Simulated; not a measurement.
# VN: stress in a strained cell

Aim: deform VN (equal xx and yy strain of -3 %) and compute stress, forces and field gradients with LAPW, PAW and all-electron datasets made for the crystal.

Method: DFT PBE, scalar-relativistic.

### 1 The system as given

The structure is cubic, space group Fm-3m (No. 225). Conventional cell: a = 4.128 Å, b = 4.128 Å, c = 4.128 Å, α = 90.00°, β = 90.00°, γ = 90.00°. V (site symmetry m-3m) has 6 N at 2.06 Å as nearest neighbours. N (site symmetry m-3m) has 6 V at 2.06 Å as nearest neighbours.

As a file:

```cif
data_structure
_symmetry_space_group_name_H-M 'Fm-3m'
_symmetry_Int_Tables_number 225
_cell_length_a 4.1280
_cell_length_b 4.1280
_cell_length_c 4.1280
_cell_angle_alpha 90.000
_cell_angle_beta 90.000
_cell_angle_gamma 90.000
_cell_volume 70.34
loop_
_atom_site_label
_atom_site_type_symbol
_atom_site_symmetry_multiplicity
_atom_site_Wyckoff_symbol
_atom_site_fract_x
_atom_site_fract_y
_atom_site_fract_z
_atom_site_occupancy
V1 V 4 a 0.00000 0.00000 0.00000 1
N1 N 4 b 0.50000 0.00000 0.00000 1
```

The file gives the conventional cell by its symmetry; the runs use the cell typed in the input.

Atoms are numbered in the order of the input: V1, N2.

### 2 The deformed structure

Space group Fm-3m before, I4/mmm after.

### 3 All-electron LAPW

File input.yaml:

```yaml
crystal:
  lattice:
    - [0.0, 2.00208, 2.064]
    - [2.00208, 0.0, 2.064]
    - [2.00208, 2.00208, 0.0]
  atoms:
    - { symbol: V, position: [0.0, 0.0, 0.0], spin: 1.5 }
    - { symbol: "N", position: [0.5, 0.5, 0.5] }
magnetization:
  spin_polarized: true
kpoints:
  mp_grid: { grid: [14, 14, 14] }
  band_path:
    path:
      - [0.0, 0.0, 0.0]
      - [0.0, 0.5, 0.5]
      - [0.25, 0.75, 0.5]
      - [0.0, 0.5, 0.0]
      - [0.0, 0.0, 0.0]
      - [0.5, 0.5, 0.0]
      - [0.3676125, 0.6323875, 0.0]
      - [-0.3676125, 0.3676125, 0.0]
      - [0.0, 0.0, 0.0]
    npoints: 5
scf:
  occupations: { method: fermi_dirac, width: 0.08 }
hamiltonian:
  xc: pbe
  pseudopotentials: { kind: all_electron, lapw: { basis_error: 0.001 } }
output:
  forces: true
  stress: true
  eigenvalues: true
```

On the command line:

```bash
$ dft run input.yaml --threads 1 --pin off --max-ram 3072MiB --backend cpu --events-out ev --progress --plain --runs-dir out
```

### 4 PAW on the default files

File input.yaml:

```yaml
crystal:
  lattice:
    - [0.0, 2.00208, 2.064]
    - [2.00208, 0.0, 2.064]
    - [2.00208, 2.00208, 0.0]
  atoms:
    - { symbol: V, position: [0.0, 0.0, 0.0], spin: 1.5 }
    - { symbol: "N", position: [0.5, 0.5, 0.5] }
magnetization:
  spin_polarized: true
kpoints:
  mp_grid: { grid: [14, 14, 14] }
scf:
  occupations: { method: fermi_dirac, width: 0.08 }
hamiltonian:
  xc: pbe
  pseudopotentials: { kind: paw }
output:
  forces: true
  stress: true
  eigenvalues: true
  efg: { contact_densities: true }
```

### 5 Datasets made for this crystal

Changes to input.yaml since step 4:

```diff
@@ -16,3 +16,3 @@
   xc: pbe
-  pseudopotentials: { kind: paw }
+  pseudopotentials: { kind: all_electron, datasets: crystal }
 output:
```

(Steps that only read results are left out.)

Before running it: what results should come out? Wanted: pressure; largest shear or deviatoric stress.

The runs gave:

| quantity | value |
| --- | --- |
| pressure | LAPW 19.38, PAW 19.48, crystal datasets 19.38 GPa |
| largest shear or deviatoric stress (LAPW) | 11.15 GPa |

In words: The largest part of the stress beyond the pressure is 11.15 GPa in size, in the zz component; the atoms are carried along and not relaxed. No run of the undeformed cell stands beside it, so the pressure holds what the given cell had before the change. PAW: stress within 0.09 GPa of LAPW. Crystal datasets: stress within 0.01 GPa of LAPW.

Time and hardware: 3 timed runs behind this (inputs of 2 atoms) needed 8.3 to 60 s of wall time each, on one thread of Intel Xeon Platinum 8488C (Sapphire Rapids). The hosts were shared, so the times are rough. The program was a development build.
